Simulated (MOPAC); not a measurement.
# PM6-D3 run of SiHSeCl2 (SMILES Cl[Si](Cl)[SeH])

Aim: the vertical ionisation energy of SiHSeCl2 at PM6-D3, from 2 runs. 

Program for the calculation: MOPAC 23.2.5.

7 further runs of the same task are left out: 7 set aside as unsound or not needed.

**1. Starting point**

The species is SiHSeCl2 (5 atoms), meant as a doublet with charge 0. As SMILES, `Cl[Si](Cl)[SeH]`. Geometry: optimised at PM6-D3. This is one conformer, not always the lowest.

Bond lengths: Cl1–Si2 2.035 Å, Si2–Cl3 2.024 Å, Si2–Se4 2.179 Å, Se4–H5 1.485 Å. Angles: Cl1–Si2–Cl3 121.5°, Cl1–Si2–Se4 118.7°, Cl3–Si2–Se4 119.8°, Si2–Se4–H5 83.4°.

**2. The harmonic vibrations at PM6-D3**

Contents of input.mop:

```
THERMO(298,398,100) UHF DOUBLET FORCE PM6-D3 THREADS=1 AUX(PRECISION=6)
Cl2HSeSi

Cl 0.679365 1 -0.007359 1 2.004356 1
Si 0.423921 1 -0.433169 1 0.030718 1
Cl 1.328886 1 -2.024161 1 -0.832185 1
Se -0.854578 1 0.866111 1 -1.162693 1
H -1.018757 1 1.595639 1 0.120260 1
```

Launch:

```bash
$ mopac input.mop
```

input.out:

```text
MOPAC v23.2.5
PM6-D3 CALCULATION RESULTS
[...]
           Empirical Formula: H Cl2 Si Se  =     5 atoms
      MOLECULAR POINT GROUP   :   Cs
[...]
 DIPOLE           X         Y         Z       TOTAL
 POINT-CHG.     0.555    -2.290     0.001     2.356
 HYBRID        -0.458     0.277    -0.001     0.535
 SUM            0.097    -2.012    -0.000     2.015
          GRADIENT NORM =   0.01413
[...]
          ZERO POINT ENERGY       6.647 KCAL/MOL
[...]
 FREQUENCY            91.64         Si2 -- Se4         +41.9% (176.0%)      2.0%
[...]
 FREQUENCY            92.36         Cl1 -- Si2         +28.1% ( 88.6%)      0.0%
[...]
 FREQUENCY           445.31         Cl1 -- Si2         +37.4% ( 85.9%)     71.9%
[...]
 FREQUENCY           490.89         Si2 -- Cl3         +44.8% ( 88.4%)     96.2%
[...]
 FREQUENCY           587.93         Se4 -- H 5         +85.3% ( 92.9%)      0.5%
[...]
 FREQUENCY          2419.12         Se4 -- H 5        +100.0% (100.0%)    100.0%
[...]
   TEMP. (K)   PARTITION FUNCTION   H.O.F.    ENTHALPY  HEAT CAPACITY ENTROPY
                                   KCAL/MOL   CAL/MOLE    CAL/K/MOL  CAL/K/MOL
 298.00  VIB.     0.7396D+02                  2510.9356    13.1774    16.9780
         ROT.     0.5580D+06                   888.2803     2.9808    29.2757
         INT.     0.4127D+08                  3399.2159    16.1582    46.2537
         TRA.     0.2314D+28                  1480.4672     4.9680    41.4506
         TOT.                      -59.608    4879.6831    21.1262    87.7043
 298.00  VIB.     0.7396D+02                  2510.9356    13.1774    16.9780
         ROT.     0.5580D+06                   888.2803     2.9808    29.2757
[...]
           FORCE CONSTANT IN CARTESIAN COORDINATES (Millidynes/A)
    ATOM   CHEMICAL       X               Y               Z
   NUMBER   SYMBOL  FORCE CONSTANT  FORCE CONSTANT  FORCE CONSTANT
      1      Cl        2.076672        0.119100        0.014654
      2      Si        2.428043        2.503654        0.158506
      3      Cl        0.611481        1.654612        0.024064
      4      Se        3.662857        2.036124        0.013993
      5       H        2.916196        0.706755        0.009696
[...]
 * JOB ENDED NORMALLY *
[...]
```

Wall time 0.24 s (1 thread of Arm Neoverse V2, shared host).

**3. The singlet cation: a single-point energy at PM6-D3**

Contents of input.mop:

```
DISP 1SCF CHARGE=1 PM6-D3 THREADS=1 AUX(PRECISION=6)


Cl     0.679365 1    -0.007359 1     2.004356 1
Si     0.423921 1    -0.433169 1     0.030718 1
Cl     1.328886 1    -2.024161 1    -0.832185 1
Se    -0.854578 1     0.866111 1    -1.162693 1
H     -1.018757 1     1.595639 1     0.120260 1
```

Launch:

```bash
$ mopac input.mop
```

input.out:

```text
MOPAC v23.2.5
PM6-D3 CALCULATION RESULTS
[...]
           Empirical Formula: H Cl2 Si Se  =     5 atoms
      MOLECULAR POINT GROUP   :   Cs
[...]
     SCF FIELD WAS ACHIEVED
[...]
                              SUM =        105.10464 KCAL/MOL = FINAL HEAT OF FORMATION
          TOTAL ENERGY            =       -731.97185 EV
          ELECTRONIC ENERGY       =      -1718.23749 EV
          CORE-CORE REPULSION     =        986.26564 EV
          COSMO AREA              =        136.49 SQUARE ANGSTROMS
          COSMO VOLUME            =        129.85 CUBIC ANGSTROMS
          IONIZATION POTENTIAL    =         14.262856 EV
          HOMO LUMO ENERGIES (EV) =        -14.263 -7.028
          NO. OF FILLED LEVELS    =         12
          MOLECULAR WEIGHT        =        178.9594         POINT GROUP:  Cs
[...]
                             CARTESIAN COORDINATES
   1   Cl        0.679365000    -0.007359000     2.004356000
   2   Si        0.423921000    -0.433169000     0.030718000
   3   Cl        1.328886000    -2.024161000    -0.832185000
   4   Se       -0.854578000     0.866111000    -1.162693000
   5    H       -1.018757000     1.595639000     0.120260000
           Empirical Formula: H Cl2 Si Se  =     5 atoms
      MOLECULAR POINT GROUP   :   Cs
[...]
              NET ATOMIC CHARGES AND DIPOLE CONTRIBUTIONS
  ATOM NO.   TYPE          CHARGE      No. of ELECS.   s-Pop       p-Pop       d-Pop
    1         Cl          -0.074913        7.0749     1.99532     5.07704     0.00256
    2         Si           0.775334        3.2247     1.14325     1.42523     0.65619
    3         Cl          -0.043689        7.0437     1.99492     5.04639     0.00238
    4         Se           0.214766        5.7852     1.99164     3.79360
    5          H           0.128502        0.8715     0.87150
 DIPOLE           X         Y         Z       TOTAL
 POINT-CHG.    -0.847     1.074    -0.235     1.387
 HYBRID         0.579    -0.440     0.922     1.174
 SUM           -0.268     0.634     0.686     0.972
[...]
 * JOB ENDED NORMALLY *
[...]
```

Run time: 0.04 s. Hardware: 1 thread of Arm Neoverse V2, shared host.

**4. Summary of results**

Level: PM6-D3.

| quantity | value |
| --- | --- |
| run 2, PM6-D3: heat of formation | -59.6 kcal/mol |
| run 2, PM6-D3: lowest harmonic wavenumber | 92 cm⁻¹ |
| run 2, PM6-D3: highest harmonic wavenumber | 2419 cm⁻¹ |
| run 2, PM6-D3: zero-point energy | 27.8 kJ/mol |
| singlet cation: total energy | -26.89947 Eh |
| singlet cation: HOMO energy | -14.26 eV |
| singlet cation: LUMO energy | -7.03 eV |
| singlet cation: HOMO–LUMO gap | 7.24 eV |
| singlet cation: dispersion energy | -6.48 kJ/mol |
| singlet cation: heat of formation | 105.1 kcal/mol |
| vertical ionisation energy (to the singlet cation) | 7.143 eV |

What this shows: Removing an electron at fixed nuclei costs 7.14 eV (689 kJ/mol). Only the singlet of the ionised species was computed; a triplet could lie lower. All 9 modes (run 2, PM6-D3) are real, so the shape is a minimum at this level.
